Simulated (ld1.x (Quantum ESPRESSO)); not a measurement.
**A PAW potential for lanthanum, from input to tests**

Task: generate the file, and judge it by its errors in other configurations, its logarithmic derivatives, its ghosts and its cutoff.

Program: ld1.x (Quantum ESPRESSO) 7.5. Reference atom: PBE, scalar-relativistic, spherical and spin-unpolarised. All values are calculated.

### Step 1. Starting point

Typed settings, in words:

| Quantity | Value |
| --- | --- |
| element | lanthanum (La, Z = 57) |
| type | PAW |
| frozen core | [Kr] 4d10 |
| valence charge | 11 |
| reference configuration | 4f0 5s2 5p6 5d1 6s2 6p0 |
| partial waves | 5s (bound): rcut 2.00, rcutus 2.35 bohr; 6s (bound): rcut 2.00, rcutus 2.35 bohr; 5p (bound): rcut 2.40, rcutus 3.20 bohr; 6p (bound, empty): rcut 2.40, rcutus 3.20 bohr; 5d (bound): rcut 1.85, rcutus 2.35 bohr; 5d channel at 0.85 Ry: rcut 1.85, rcutus 2.35 bohr; 4f (bound, empty): rcut 1.15, rcutus 1.30 bohr; 4f channel at 1.05 Ry: rcut 1.15, rcutus 1.30 bohr |
| local potential | all-electron potential smoothed inside 1.00 bohr (lloc = -1) |
| core correction | a·sin(br)/r model core inside 0.65 bohr |
| augmentation charge | BESSEL, radius 1.15 bohr |

The nodes and maxima of the atom's own shells, from an earlier all-electron run, set the scale for the radii.

All-electron outer shells of the reference configuration (PBE, scalar-relativistic, ld1.x):

```csv
shell,level (eV),outermost node (bohr),outermost maximum (bohr)
4p,-200.00,0.34,0.63
4d,-103.85,0.32,0.68
5s,-38.92,0.77,1.41
5p,-22.40,0.83,1.58
4f,-4.35,–,0.75
6s,-3.68,1.86,3.84
5d,-3.09,0.95,2.21
6p,-1.35,2.21,4.93
```

### Step 2. Generation

The input, La.in:

```
 &input
   title='La', zed=57., rel=1, dft='PBE', iswitch=3,
   config='[Xe] 4f0 5d1 6s2 6p0',
   nld=4, rlderiv=3.50, eminld=-5.0, emaxld=5.0, deld=0.02
 /
 &inputp
   pseudotype=3, lpaw=.true., tm=.true., lloc=-1, rcloc=1.00,
   nlcc=.true., rcore=0.65,
   which_augfun='BESSEL', rmatch_augfun=1.15,
   file_pseudopw='La.UPF', file_wfcaegen='ae.wfc', file_wfcncgen='nc.wfc', file_beta='beta', file_chi='chi', file_wfcusgen='us.wfc'
 /
8
5S  1  0   2.00   0.00  2.00  2.35  0.0
6S  2  0   2.00   0.00  2.00  2.35  0.0
5P  2  1   6.00   0.00  2.40  3.20  0.0
6P  3  1   0.00   0.00  2.40  3.20  0.0
5D  3  2   1.00   0.00  1.85  2.35  0.0
5D  3  2   0.00   0.85  1.85  2.35  0.0
4F  4  3   0.00   0.00  1.15  1.30  0.0
4F  4  3   0.00   1.05  1.15  1.30  0.0
 &test
   configts(1)='4f0 5s2 5p6 5d1 6s2 6p0'
 /
```

Run with:

```sh
$ ld1.x < La.in > La.out
```

The output, La.out (without the banner and most projector matrices):

```text
     Program LD1 v.7.5
     --------------------------- All-electron run ----------------------------

     La
     scalar relativistic calculation

     atomic number is 57.00
     dft =PBE   lsd =0 sic =0 latt =0  beta=0.20 tr2=1.0E-14
     Exchange-correlation= PBE
                           (   1   4   3   4   0   0   0)
     mesh =1253 r(mesh) = 100.17801 a.u. xmin = -7.00 dx = 0.01250
     1 Ry =  13.60569312 eV, c = 137.03599908

     n l     nl                  e(Ry)          e(Ha)          e(eV)
     1 0     1S 1( 2.00)     -2848.2624     -1424.1312    -38752.5841
     2 0     2S 1( 2.00)      -453.4136      -226.7068     -6169.0067
     2 1     2P 1( 6.00)      -406.3601      -203.1801     -5528.8112
     3 0     3S 1( 2.00)       -96.9800       -48.4900     -1319.4804
     3 1     3P 1( 6.00)       -81.9569       -40.9784     -1115.0800
     4 0     4S 1( 2.00)       -19.5843        -9.7922      -266.4581
     4 1     4P 1( 6.00)       -14.6996        -7.3498      -199.9978
     3 2     3D 1(10.00)       -60.3798       -30.1899      -821.5086
     5 0     5S 1( 2.00)        -2.8608        -1.4304       -38.9238
     5 1     5P 1( 6.00)        -1.6464        -0.8232       -22.4001
     4 2     4D 1(10.00)        -7.6327        -3.8164      -103.8486
     4 3     4F 1( 0.00)        -0.3194        -0.1597        -4.3451
     5 2     5D 1( 1.00)        -0.2271        -0.1136        -3.0902
     6 0     6S 1( 2.00)        -0.2704        -0.1352        -3.6794
     6 1     6P 1( 0.00)        -0.0994        -0.0497        -1.3518

     final scf error:  7.1E-15 reached in  24 iterations

     Etot =  -16986.577802 Ry,   -8493.288901 Ha, -231114.164786 eV

     Ekin =   17968.644727 Ry,    8984.322364 Ha,  244475.865997 eV
     Encl =  -41108.807198 Ry,  -20554.403599 Ha, -559313.815392 eV
     Eh   =    6559.768131 Ry,    3279.884065 Ha,   89250.192146 eV
     Exc  =    -406.183462 Ry,    -203.091731 Ha,   -5526.407536 eV

     normalization and overlap integrals

     s(1S/1S) =  1.000000  <r> =   0.0251  <r2> =    0.0009  r(max) =   0.0161
     s(2S/2S) =  1.000000  <r> =   0.1074  <r2> =    0.0136  r(max) =   0.0914
     s(2P/2P) =  1.000000  <r> =   0.0942  <r2> =    0.0108  r(max) =   0.0729
     s(3S/3S) =  1.000000  <r> =   0.2852  <r2> =    0.0929  r(max) =   0.2610
     s(3P/3P) =  1.000000  <r> =   0.2832  <r2> =    0.0930  r(max) =   0.2546
     s(4S/4S) =  1.000000  <r> =   0.6542  <r2> =    0.4827  r(max) =   0.6108
     s(4P/4P) =  1.000000  <r> =   0.6931  <r2> =    0.5459  r(max) =   0.6341
     s(3D/3D) =  1.000000  <r> =   0.2600  <r2> =    0.0797  r(max) =   0.2111
     s(5S/5S) =  1.000000  <r> =   1.5570  <r2> =    2.7222  r(max) =   1.4112
     s(5P/5P) =  1.000000  <r> =   1.8039  <r2> =    3.6867  r(max) =   1.5792
     s(4D/4D) =  1.000000  <r> =   0.7675  <r2> =    0.6831  r(max) =   0.6750
     s(4F/4F) =  1.000000  <r> =   1.1808  <r2> =    1.8762  r(max) =   0.7460
     s(5D/5D) =  1.000000  <r> =   3.0007  <r2> =   10.8668  r(max) =   2.2132
     s(6S/6S) =  1.000000  <r> =   4.4227  <r2> =   22.1303  r(max) =   3.8361
     s(6P/6P) =  1.000000  <r> =   5.9851  <r2> =   41.0268  r(max) =   4.9256

     ------------------------ End of All-electron run ------------------------

     --------------------- Generating PAW atomic setup --------------------

      Generating local potential from pseudized AE potential:
      Matching radius rcloc =   1.0000

      Local pseudo, rcloc= 1.007 Estimated cut-off energy=    24.28 Ry

      Computing core charge for nlcc:

       r > 0.65 : true rho core
       r < 0.65 : rho core = a sin(br)/r    a=  60.30  b=   3.29

      Integrated core pseudo-charge :  22.00
      Wfc-us  5S rcutus= 2.356  Estimated cut-off energy=     9.83 Ry
      Wfc-us  6S rcutus= 2.356  Estimated cut-off energy=    19.46 Ry
      Wfc-us  5P rcutus= 3.180  Estimated cut-off energy=     8.65 Ry
      Wfc-us  6P rcutus= 3.180  Estimated cut-off energy=    16.17 Ry
      Wfc-us  5D rcutus= 2.356  Estimated cut-off energy=    20.11 Ry
      Wfc-us  5D rcutus= 2.356  Estimated cut-off energy=    22.93 Ry
      Wfc-us  4F rcutus= 1.293  Estimated cut-off energy=    93.50 Ry
      Wfc-us  4F rcutus= 1.293  Estimated cut-off energy=   104.60 Ry

     Required augmentation: BESSEL   radius:    1.150000
     Suggested rho cutoff for augmentation: 115.81 Ry

     Estimated PAW energy = -457.874084 Ryd

     The PAW screened D coefficients
    20.06710     8.75566     0.00000     0.00000     0.00000     0.00000
     0.00000     0.00000
     8.75566     3.85060     0.00000     0.00000     0.00000     0.00000
     0.00000     0.00000
     0.00000     0.00000     0.67094     1.94901     0.00000     0.00000
     0.00000     0.00000
     0.00000     0.00000     1.94901     2.03446     0.00000     0.00000
     0.00000     0.00000
     0.00000     0.00000     0.00000     0.00000     0.50774     0.50806
     0.00000     0.00000
     0.00000     0.00000     0.00000     0.00000     0.50806     0.51857
     0.00000     0.00000
     0.00000     0.00000     0.00000     0.00000     0.00000     0.00000
    -1.27914    -0.72293
     0.00000     0.00000     0.00000     0.00000     0.00000     0.00000
    -0.72293    -0.37707

     The PAW descreened D coefficients (US)
    -7.92933    -3.23862     0.00000     0.00000     0.00000     0.00000
     0.00000     0.00000
    -3.23862    -1.38885     0.00000     0.00000     0.00000     0.00000
     0.00000     0.00000
     0.00000     0.00000    11.33013    -5.74801     0.00000     0.00000
     0.00000     0.00000
     0.00000     0.00000    -5.74801    -7.62598     0.00000     0.00000
     0.00000     0.00000
     0.00000     0.00000     0.00000     0.00000    -0.58454    -0.47090
     0.00000     0.00000
     0.00000     0.00000     0.00000     0.00000    -0.47090    -0.35733
     0.00000     0.00000
     0.00000     0.00000     0.00000     0.00000     0.00000     0.00000
     9.49961     6.76267
     0.00000     0.00000     0.00000     0.00000     0.00000     0.00000
     6.76267     4.86102

     ------------------- End of pseudopotential generation -------------------

     [... the all-electron block is printed once more ...]


     Computing logarithmic derivative in   3.49285
     Computing logarithmic derivative in   3.49285
     Computing the partial wave expansion
     R is outside the sphere for l=    0 j= 0.00
     R is outside the sphere for l=    0 j= 0.00
     R is outside the sphere for l=    1 j= 0.00
     R is outside the sphere for l=    1 j= 0.00
     R is outside the sphere for l=    2 j= 0.00
     R is outside the sphere for l=    2 j= 0.00
     R is outside the sphere for l=    3 j= 0.00
     R is outside the sphere for l=    3 j= 0.00

     ---------------------- Testing the pseudopotential ----------------------

     La
     scalar relativistic calculation

     atomic number is 57.00   valence charge is 11.00
     dft = SLA  PW   PBX  PBC   lsd =0 sic =0 latt =0  beta=0.20 tr2=1.0E-14
     mesh =1253 r(mesh) = 100.17801 xmin = -7.00 dx = 0.01250

     n l     nl             e AE (Ry)        e PS (Ry)    De AE-PS (Ry)
     4 3     4F   1( 0.00)       -0.31936       -0.31929       -0.00007
     1 0     5S   1( 2.00)       -2.86085       -2.86079       -0.00005
     2 1     5P   1( 6.00)       -1.64638       -1.64632       -0.00005
     3 2     5D   1( 1.00)       -0.22713       -0.22711       -0.00001
     2 0     6S   1( 2.00)       -0.27043       -0.27042       -0.00000
     3 1     6P   1( 0.00)       -0.09935       -0.09935        0.00000

     eps = 1.3E-15  iter = 16

     Etot =  -16986.577802 Ry,   -8493.288901 Ha, -231114.164786 eV
     Etotps =  -457.874079 Ry,    -228.937040 Ha,   -6229.694209 eV

     Ekin =     107.403673 Ry,      53.701837 Ha,    1461.301420 eV
     Encl =    -208.342146 Ry,    -104.171073 Ha,   -2834.639310 eV
     Ehrt =      49.247912 Ry,      24.623956 Ha,     670.051983 eV
     Ecxc =    -406.183518 Ry,    -203.091759 Ha,   -5526.408303 eV
     (Ecc =     -60.866568 Ry,     -30.433284 Ha,    -828.131851 eV)

     ---------------------- End of pseudopotential test ----------------------
```

Run time: 2.6 s. Hardware: 1 thread, shared host. This counts the later configuration tests of the new file too.

Partial waves on a coarse radial grid (AE all-electron, PS pseudo):

```tsv
r (bohr)	6s AE	6s PS	5d AE	5d PS
0.160	-0.0726	-0.1422	0.1767	0.0017
0.320	-0.0017	-0.2700	-0.0262	0.0132
0.480	0.1581	-0.3711	-0.2421	0.0420
0.640	0.1035	-0.4371	-0.2635	0.0915
0.800	-0.0468	-0.4640	-0.1513	0.1606
0.960	-0.1782	-0.4529	0.0106	0.2437
1.120	-0.2483	-0.4088	0.1727	0.3322
1.280	-0.2566	-0.3392	0.3132	0.4171
1.440	-0.2172	-0.2527	0.4248	0.4903
1.600	-0.1466	-0.1576	0.5072	0.5470
1.760	-0.0595	-0.0603	0.5633	0.5855
1.920	0.0331	0.0347	0.5976	0.6079
2.080	0.1237	0.1246	0.6146	0.6177
2.240	0.2075	0.2076	0.6184	0.6186
2.400	0.2820	0.2820	0.6123	0.6123
2.560	0.3463	0.3463	0.5994	0.5994
2.720	0.4002	0.4002	0.5817	0.5817
2.880	0.4442	0.4442	0.5609	0.5609
3.040	0.4789	0.4789	0.5383	0.5383
3.200	0.5054	0.5054	0.5147	0.5147
3.360	0.5245	0.5245	0.4907	0.4907
3.520	0.5371	0.5371	0.4667	0.4667
3.680	0.5438	0.5438	0.4430	0.4430
3.840	0.5456	0.5456	0.4197	0.4197
4.000	0.5430	0.5430	0.3969	0.3969
4.160	0.5366	0.5366	0.3748	0.3748
```

### Step 3. Transferability test

The input, La.test.in:

```
 &input
   title='La', zed=57., rel=1, dft='PBE', iswitch=2,
   config='[Xe] 4f0 5d1 6s2 6p0'
 /
 &test
   file_pseudo='La.UPF', nconf=8,
   configts(1)='4f0 5s2 5p6 5d1 6s2 6p0',
   configts(2)='4f0 5s2 5p6 5d1 6s1 6p0',
   configts(3)='4f0 5s2 5p6 5d1 6s0 6p0',
   configts(4)='4f0 5s2 5p6 5d0 6s0 6p0',
   configts(5)='4f0 5s2 5p6 5d1.5 6s1.5 6p0',
   configts(6)='4f1 5s2 5p6 5d0 6s2 6p0',
   configts(7)='4f0 5s2 5p6 5d0 6s2 6p1',
   configts(8)='4f1 5s2 5p6 5d0 6s1 6p0'
 /
```

Run with:

```sh
$ ld1.x < La.test.in > La.test.out
```

La.test.out, the pseudopotential blocks:

```text
     ---------------------- Testing the pseudopotential ----------------------

     La
     scalar relativistic calculation

     atomic number is 57.00   valence charge is 11.00
     dft =SLA  PW   PBX  PBC   lsd =0 sic =0 latt =0  beta=0.20 tr2=1.0E-14
     mesh =1253 r(mesh) = 100.17801 xmin = -7.00 dx = 0.01250

     n l     nl             e AE (Ry)        e PS (Ry)    De AE-PS (Ry)
     4 3     4F   1( 0.00)       -0.31936       -0.31929       -0.00007
     1 0     5S   1( 2.00)       -2.86085       -2.86079       -0.00005
     2 1     5P   1( 6.00)       -1.64638       -1.64632       -0.00005
     3 2     5D   1( 1.00)       -0.22713       -0.22711       -0.00001
     2 0     6S   1( 2.00)       -0.27043       -0.27042       -0.00000
     3 1     6P   1( 0.00)       -0.09935       -0.09935        0.00000

     eps = 1.3E-15  iter = 16

     Etot =  -16986.577802 Ry,   -8493.288901 Ha, -231114.164785 eV
     Etotps =  -457.874079 Ry,    -228.937039 Ha,   -6229.694208 eV

     Ekin =     107.403673 Ry,      53.701837 Ha,    1461.301417 eV
     Encl =    -208.342146 Ry,    -104.171073 Ha,   -2834.639306 eV
     Ehrt =      49.247912 Ry,      24.623956 Ha,     670.051983 eV
     Ecxc =    -406.183518 Ry,    -203.091759 Ha,   -5526.408303 eV
     (Ecc =     -60.866568 Ry,     -30.433284 Ha,    -828.131851 eV)

     ---------------------- End of pseudopotential test ----------------------

     ---------------------- Testing the pseudopotential ----------------------

     La
     [...]
     n l     nl             e AE (Ry)        e PS (Ry)    De AE-PS (Ry)
     4 3     4F   1( 0.00)       -0.74720       -0.74824        0.00104
     1 0     5S   1( 2.00)       -3.28849       -3.28864        0.00015
     2 1     5P   1( 6.00)       -2.07272       -2.07238       -0.00034
     3 2     5D   1( 1.00)       -0.62537       -0.62534       -0.00004
     2 0     6S   1( 1.00)       -0.61322       -0.61318       -0.00004
     3 1     6P   1( 0.00)       -0.39689       -0.39634       -0.00055

     eps = 9.4E-15  iter = 16

     Etot =  -16986.139335 Ry,   -8493.069668 Ha, -231108.199143 eV
     Etotps =  -457.435553 Ry,    -228.717776 Ha,   -6223.727754 eV
     dEtot_ae =       0.438467 Ry
     dEtot_ps =       0.438526 Ry,   Delta E=      -0.000060 Ry

     [...]
     ---------------------- End of pseudopotential test ----------------------

     ---------------------- Testing the pseudopotential ----------------------

     La
     [...]
     n l     nl             e AE (Ry)        e PS (Ry)    De AE-PS (Ry)
     4 3     4F   1( 0.00)       -1.24715       -1.25200        0.00485
     1 0     5S   1( 2.00)       -3.78679       -3.78747        0.00068
     2 1     5P   1( 6.00)       -2.56638       -2.56489       -0.00149
     3 2     5D   1( 1.00)       -1.08028       -1.08036        0.00008
     2 0     6S   1( 0.00)       -0.99383       -0.99364       -0.00019
     3 1     6P   1( 0.00)       -0.73101       -0.72621       -0.00481

     eps = 6.7E-15  iter = 25

     Etot =  -16985.339045 Ry,   -8492.669523 Ha, -231097.310637 eV
     Etotps =  -456.635254 Ry,    -228.317627 Ha,   -6212.839132 eV
     dEtot_ae =       1.238757 Ry
     dEtot_ps =       1.238825 Ry,   Delta E=      -0.000068 Ry

     [...]
     ---------------------- End of pseudopotential test ----------------------
```

5 tests gave no usable energy difference (4f0 5s2 5p6 5d0 6s0 6p0; 4f0 5s2 5p6 5d1.5 6s1.5 6p0; 4f1 5s2 5p6 5d0 6s2 6p0; 4f0 5s2 5p6 5d0 6s2 6p1; others); the test run stopped with "negative rho".

Excitation and ionisation energies from 4f0 5s2 5p6 5d1 6s2 6p0, with the error of the potential.

| valence configuration | charge | ΔE all-electron (eV) | error AE − PS (meV) |
| --- | --- | --- | --- |
| 4f0 5s2 5p6 5d1 6s1 6p0 | +1 | 5.966 | -0.8 |
| 4f0 5s2 5p6 5d1 6s0 6p0 | +2 | 16.854 | -0.9 |

### Step 4. Does it scatter like the atom?

Taken from the files of the generation run. The phase is arctan(r·u′/u) with u = r·R, unwrapped, with energies in Ry. A pole is an energy at which the radial function vanishes at the test radius. The pseudo phase is shifted by a multiple of π to meet the all-electron one at the reference energy. Levels narrower than the energy grid can be missing from the poles. Left out: s, p, where the overlap operator is not positive , so their phases aren't trusted. The last column is the largest difference on the grid between −1 and +1 Ry.

| channel | radius (bohr) | reference (Ry) | poles AE | poles PS | window around the reference with phases within 0.05 rad (Ry) | largest difference near zero (rad) |
| --- | --- | --- | --- | --- | --- | --- |
| d | 3.49 | -0.23 | 0.23, 4.17 | 0.23, 3.04, 4.40 | below 2.9 | 0.000 |
| f | 3.49 | -0.32 | -0.29, 2.37 | -0.29, 2.37 | the whole range | 0.002 |

Phases (rad) along the scan:

```tsv
E (Ry)	f AE	f PS	d AE	d PS
-5.00	1.447	1.447	1.440	1.440
-4.48	1.441	1.441	1.432	1.432
-3.96	1.433	1.433	1.423	1.423
-3.44	1.424	1.424	1.411	1.411
-2.92	1.413	1.413	1.396	1.396
-2.40	1.399	1.399	1.375	1.375
-1.88	1.380	1.380	1.344	1.344
-1.36	1.353	1.353	1.289	1.289
-0.84	1.305	1.305	1.148	1.148
-0.32	-1.177	-1.175	-0.231	-0.231
0.20	-1.951	-1.951	-1.553	-1.553
0.72	-2.353	-2.353	-1.737	-1.737
1.24	-3.977	-3.977	-1.925	-1.925
1.76	-4.538	-4.538	-2.572	-2.583
2.28	-4.694	-4.694	-4.149	-4.175
2.80	-4.791	-4.791	-4.504	-4.544
3.32	-4.904	-4.904	-4.620	-7.690
3.84	-5.196	-5.197	-4.682	-7.801
4.36	-6.949	-6.954	-4.728	-7.851
4.88	-7.603	-7.604	-4.770	-7.891
```

### Step 5. Plane-wave convergence, by spherical Bessel functions

A separate test, outside the generator: the pseudo-atom's Hamiltonian at the reference potential is diagonalised in spherical Bessel functions j_l(qr) that vanish at 20 bohr, with q² up to the cutoff.

No cutoffs are read. The overlap operator is not positive in s, p (lowest eigenvalue -1.012), so the test is not defined there. The ghost test is not conclusive.

### Step 6. Summary of results

```
                                                quantity                                                     value
                                                 cutoffs                                            not determined
                                            bound ghosts                                            not determined
                            largest test error (AE − PS)  -0.9 meV, for 4f0 5s2 5p6 5d1 6s0 6p0 (5 tests unsolved)
largest phase difference near zero energy, channels read                                                 0.002 rad
         lowest eigenvalue of the overlap (Bessel basis)                                                -1.012 (s)
```

In words: The overlap operator is not positive definite in s, p, so a plane-wave run would break down once the basis is large enough. By total energies transferability is very good where solved: the largest error is 0.9 meV on 16.9 eV, for 4f0 5s2 5p6 5d1 6s0 6p0. The test run broke off, so later configurations gave nothing; the verdict rests on few tests. No cutoffs are read. Ghosts could not be judged. Near zero energy the phases of the channels with partial waves that could be evaluated agree within 0.002 rad.
